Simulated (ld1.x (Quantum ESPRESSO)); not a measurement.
# Tm: an ultrasoft potential and its near relatives

Aim: generate and test one potential in full, then change a few of its settings and see what happens to hardness, ghosts and transferability.

The numbers are computed with ld1.x (Quantum ESPRESSO) 7.5 (PBE, scalar-relativistic, spin-unpolarised reference atom).

2 further runs of the same task are left out: 2 that didn't finish.

### 1 Starting point

The settings as typed:

| Quantity | Value |
| --- | --- |
| element | thulium (Tm, Z = 69) |
| type | ultrasoft |
| frozen core | [Kr] 4d10 |
| valence charge | 23 |
| reference configuration | 4f13 5s2 5p6 5d0 6s1 6p0 (charge +1) |
| partial waves | 5s (bound): rcut 1.85, rcutus 2.00 bohr; 6s (bound): rcut 1.85, rcutus 2.00 bohr; 5p (bound): rcut 1.95, rcutus 2.00 bohr; 6p (bound, empty): rcut 1.95, rcutus 2.00 bohr; 5d (bound, empty): rcut 2.45, rcutus 3.10 bohr; 5d channel at -0.24 Ry: rcut 2.45, rcutus 3.10 bohr; 4f (bound): rcut 0.85, rcutus 0.95 bohr; 4f channel at 1.95 Ry: rcut 0.85, rcutus 0.95 bohr |
| local potential | all-electron potential smoothed inside 1.65 bohr (lloc = -1) |
| core correction | Bessel-smoothed model core inside 0.60 bohr |
| augmentation charge | PSQ, inside the norm-conserving radii |

The nodes and maxima of the atom's own shells, from an earlier all-electron run, set the scale for the radii.

All-electron outer shells of the reference configuration (PBE, scalar-relativistic, ld1.x):

```
shell  level (eV)  outermost node (bohr)  outermost maximum (bohr)
   4p     -332.94                   0.26                      0.49
   4d     -178.25                   0.24                      0.50
   5s      -60.11                   0.59                      1.10
   5p      -33.62                   0.63                      1.26
   4f       -9.75                      –                      0.50
   6s       -9.17                   1.48                      3.09
   5d       -6.56                   0.72                      1.97
   6p       -5.50                   1.81                      4.07
```

### 2 The first potential

Contents of Tm.in:

```
 &input
   title='Tm', zed=69., rel=1, dft='PBE', iswitch=3,
   config='[Xe] 4f13 5d0 6s1 6p0',
   nld=4, rlderiv=3.35, eminld=-6.0, emaxld=5.0, deld=0.02
 /
 &inputp
   pseudotype=3, tm=.true., lloc=-1, rcloc=1.65,
   nlcc=.true., new_core_ps=.true., rcore=0.60,
   which_augfun='PSQ', rmatch_augfun_nc=.true.,
   file_pseudopw='Tm.UPF', file_wfcaegen='ae.wfc', file_wfcncgen='nc.wfc', file_beta='beta', file_chi='chi', file_wfcusgen='us.wfc'
 /
8
5S  1  0   2.00   0.00  1.85  2.00  0.0
6S  2  0   1.00   0.00  1.85  2.00  0.0
5P  2  1   6.00   0.00  1.95  2.00  0.0
6P  3  1   0.00   0.00  1.95  2.00  0.0
5D  3  2   0.00   0.00  2.45  3.10  0.0
5D  3  2   0.00  -0.24  2.45  3.10  0.0
4F  4  3  13.00   0.00  0.85  0.95  0.0
4F  4  3   0.00   1.95  0.85  0.95  0.0
 &test
   configts(1)='4f13 5s2 5p6 5d0 6s1 6p0'
 /
```

Run with:

```
$ ld1.x < Tm.in > Tm.out
```

Output in Tm.out (without the banner and most projector matrices):

```text
     Program LD1 v.7.5
     --------------------------- All-electron run ----------------------------

     Tm
     scalar relativistic calculation

     atomic number is 69.00
     dft =PBE   lsd =0 sic =0 latt =0  beta=0.20 tr2=1.0E-14
     Exchange-correlation= PBE
                           (   1   4   3   4   0   0   0)
     mesh =1269 r(mesh) = 101.07810 a.u. xmin = -7.00 dx = 0.01250
     1 Ry =  13.60569312 eV, c = 137.03599908

     n l     nl                  e(Ry)          e(Ha)          e(eV)
     1 0     1S 1( 2.00)     -4358.3624     -2179.1812    -59298.5410
     2 0     2S 1( 2.00)      -735.7213      -367.8606    -10009.9981
     2 1     2P 1( 6.00)      -649.5885      -324.7942     -8838.1013
     3 0     3S 1( 2.00)      -165.7256       -82.8628     -2254.8110
     3 1     3P 1( 6.00)      -139.6485       -69.8242     -1900.0145
     4 0     4S 1( 2.00)       -33.0369       -16.5184      -449.4896
     4 1     4P 1( 6.00)       -24.4706       -12.2353      -332.9400
     3 2     3D 1(10.00)      -107.4792       -53.7396     -1462.3285
     5 0     5S 1( 2.00)        -4.4177        -2.2089       -60.1060
     5 1     5P 1( 6.00)        -2.4709        -1.2354       -33.6181
     4 2     4D 1(10.00)       -13.1009        -6.5505      -178.2473
     4 3     4F 1(13.00)        -0.7164        -0.3582        -9.7474
     5 2     5D 1( 0.00)        -0.4824        -0.2412        -6.5631
     6 0     6S 1( 1.00)        -0.6737        -0.3368        -9.1656
     6 1     6P 1( 0.00)        -0.4046        -0.2023        -5.5047

     final scf error:  7.5E-15 reached in  36 iterations

     Etot =  -27134.472786 Ry,  -13567.236393 Ha, -369183.309785 eV

     Ekin =   29497.570896 Ry,   14748.785448 Ha,  401334.897483 eV
     Encl =  -66664.587493 Ry,  -33332.293746 Ha, -907017.919597 eV
     Eh   =   10602.535475 Ry,    5301.267738 Ha,  144254.844003 eV
     Exc  =    -569.991665 Ry,    -284.995832 Ha,   -7755.131673 eV

     normalization and overlap integrals

     s(1S/1S) =  1.000000  <r> =   0.0200  <r2> =    0.0005  r(max) =   0.0126
     s(2S/2S) =  1.000000  <r> =   0.0849  <r2> =    0.0085  r(max) =   0.0718
     s(2P/2P) =  1.000000  <r> =   0.0754  <r2> =    0.0069  r(max) =   0.0588
     s(3S/3S) =  1.000000  <r> =   0.2209  <r2> =    0.0558  r(max) =   0.2026
     s(3P/3P) =  1.000000  <r> =   0.2203  <r2> =    0.0562  r(max) =   0.2001
     s(4S/4S) =  1.000000  <r> =   0.4978  <r2> =    0.2798  r(max) =   0.4623
     s(4P/4P) =  1.000000  <r> =   0.5285  <r2> =    0.3178  r(max) =   0.4860
     s(3D/3D) =  1.000000  <r> =   0.1999  <r2> =    0.0469  r(max) =   0.1638
     s(5S/5S) =  1.000000  <r> =   1.2302  <r2> =    1.7063  r(max) =   1.0952
     s(5P/5P) =  1.000000  <r> =   1.4699  <r2> =    2.4659  r(max) =   1.2566
     s(4D/4D) =  1.000000  <r> =   0.5717  <r2> =    0.3796  r(max) =   0.4983
     s(4F/4F) =  1.000000  <r> =   0.8057  <r2> =    0.9020  r(max) =   0.4983
     s(5D/5D) =  1.000000  <r> =   2.8056  <r2> =    9.6267  r(max) =   1.9707
     s(6S/6S) =  1.000000  <r> =   3.5855  <r2> =   14.5031  r(max) =   3.0907
     s(6P/6P) =  1.000000  <r> =   4.7198  <r2> =   25.1323  r(max) =   4.0690

     ------------------------ End of All-electron run ------------------------

     --------------------- Generating US pseudopotential ---------------------

      Generating local potential from pseudized AE potential:
      Matching radius rcloc =   1.6500

      Local pseudo, rcloc= 1.634 Estimated cut-off energy=     9.17 Ry

      Computing core charge for nlcc:

       r > 0.60 : true rho core
      Core charge pseudized with two Bessel functions
      Integrated core pseudo-charge :  26.03
      Wfc-us  5S rcutus= 1.995  Estimated cut-off energy=    13.84 Ry
      Wfc-us  6S rcutus= 1.995  Estimated cut-off energy=    27.95 Ry
      Wfc-us  5P rcutus= 1.995  Estimated cut-off energy=    20.79 Ry
      Wfc-us  6P rcutus= 1.995  Estimated cut-off energy=    35.43 Ry
      Wfc-us  5D rcutus= 3.130  Estimated cut-off energy=    11.70 Ry
      Wfc-us  5D rcutus= 3.130  Estimated cut-off energy=    13.04 Ry
      Wfc-us  4F rcutus= 0.943  Estimated cut-off energy=   176.88 Ry
      Wfc-us  4F rcutus= 0.943  Estimated cut-off energy=   207.03 Ry

     Q pseudized with Bessel functions
     Expected ecutrho=     915.0208 due to l1=  3   l2=  3

     ------------------- End of pseudopotential generation -------------------

     [... the all-electron block is printed once more ...]


     Computing logarithmic derivative in   3.35235
     Computing logarithmic derivative in   3.35235
     Computing the partial wave expansion
     R is outside the sphere for l=    0 j= 0.00
     R is outside the sphere for l=    0 j= 0.00
     R is outside the sphere for l=    1 j= 0.00
     R is outside the sphere for l=    1 j= 0.00
     R is outside the sphere for l=    2 j= 0.00
     R is outside the sphere for l=    2 j= 0.00
     R is outside the sphere for l=    3 j= 0.00
     R is outside the sphere for l=    3 j= 0.00

     ---------------------- Testing the pseudopotential ----------------------

     Tm
     scalar relativistic calculation

     atomic number is 69.00   valence charge is 23.00
     dft =PBE   lsd =0 sic =0 latt =0  beta=0.20 tr2=1.0E-14
     mesh =1269 r(mesh) = 101.07810 xmin = -7.00 dx = 0.01250

     n l     nl             e AE (Ry)        e PS (Ry)    De AE-PS (Ry)
     4 3     4F   1(13.00)       -0.71642       -0.71638       -0.00004
     1 0     5S   1( 2.00)       -4.41771       -4.41768       -0.00003
     2 1     5P   1( 6.00)       -2.47088       -2.47087       -0.00002
     3 2     5D   1( 0.00)       -0.48238       -0.48237       -0.00001
     2 0     6S   1( 1.00)       -0.67366       -0.67365       -0.00001
     3 1     6P   1( 0.00)       -0.40459       -0.40458       -0.00001

     eps = 2.5E-15  iter =  7

     Etot =  -27134.472786 Ry,  -13567.236393 Ha, -369183.309785 eV
     Etotps =  -569.511240 Ry,    -284.755620 Ha,   -7748.595159 eV

     Ekin =     226.996819 Ry,     113.498409 Ha,    3088.449055 eV
     Encl =   -1025.239940 Ry,    -512.619970 Ha,  -13949.099996 eV
     Ehrt =     435.686053 Ry,     217.843026 Ha,    5927.810734 eV
     Ecxc =    -175.324091 Ry,     -87.662045 Ha,   -2385.405774 eV
     (Ecc =    -106.844442 Ry,     -53.422221 Ha,   -1453.692689 eV)
     Epseu=     -31.630081 Ry,     -15.815041 Ha,    -430.349179 eV

     ---------------------- End of pseudopotential test ----------------------
```

Run time: 2.5 s. Hardware: 1 thread, shared host. This counts the later configuration tests of the new file too.

All-electron and pseudo partial waves u(r) = r·R(r), from the program's wave files:

| r (bohr) | 6p AE | 6p PS | 6s AE | 6s PS |
| --- | --- | --- | --- | --- |
| 0.155 | -0.0871 | -0.0194 | -0.1163 | -0.2148 |
| 0.310 | 0.0754 | -0.0721 | 0.1134 | -0.3975 |
| 0.465 | 0.1184 | -0.1437 | 0.1359 | -0.5225 |
| 0.620 | 0.0036 | -0.2152 | -0.0582 | -0.5762 |
| 0.775 | -0.1229 | -0.2688 | -0.2216 | -0.5583 |
| 0.930 | -0.2027 | -0.2928 | -0.2834 | -0.4805 |
| 1.085 | -0.2302 | -0.2838 | -0.2577 | -0.3619 |
| 1.240 | -0.2164 | -0.2460 | -0.1762 | -0.2235 |
| 1.395 | -0.1744 | -0.1883 | -0.0669 | -0.0831 |
| 1.550 | -0.1155 | -0.1203 | 0.0506 | 0.0479 |
| 1.705 | -0.0479 | -0.0488 | 0.1642 | 0.1648 |
| 1.860 | 0.0226 | 0.0226 | 0.2670 | 0.2672 |
| 2.015 | 0.0922 | 0.0922 | 0.3558 | 0.3558 |
| 2.170 | 0.1584 | 0.1584 | 0.4295 | 0.4295 |
| 2.325 | 0.2198 | 0.2198 | 0.4884 | 0.4884 |
| 2.480 | 0.2755 | 0.2755 | 0.5335 | 0.5335 |
| 2.635 | 0.3252 | 0.3252 | 0.5662 | 0.5662 |
| 2.790 | 0.3688 | 0.3688 | 0.5878 | 0.5878 |
| 2.945 | 0.4062 | 0.4062 | 0.5999 | 0.5999 |
| 3.100 | 0.4378 | 0.4378 | 0.6038 | 0.6038 |
| 3.255 | 0.4637 | 0.4637 | 0.6008 | 0.6008 |
| 3.410 | 0.4843 | 0.4843 | 0.5921 | 0.5921 |
| 3.565 | 0.5000 | 0.5000 | 0.5787 | 0.5787 |
| 3.720 | 0.5110 | 0.5110 | 0.5615 | 0.5615 |
| 3.875 | 0.5178 | 0.5178 | 0.5413 | 0.5413 |
| 4.030 | 0.5208 | 0.5208 | 0.5189 | 0.5189 |

(Continued in part 2 of 3.)
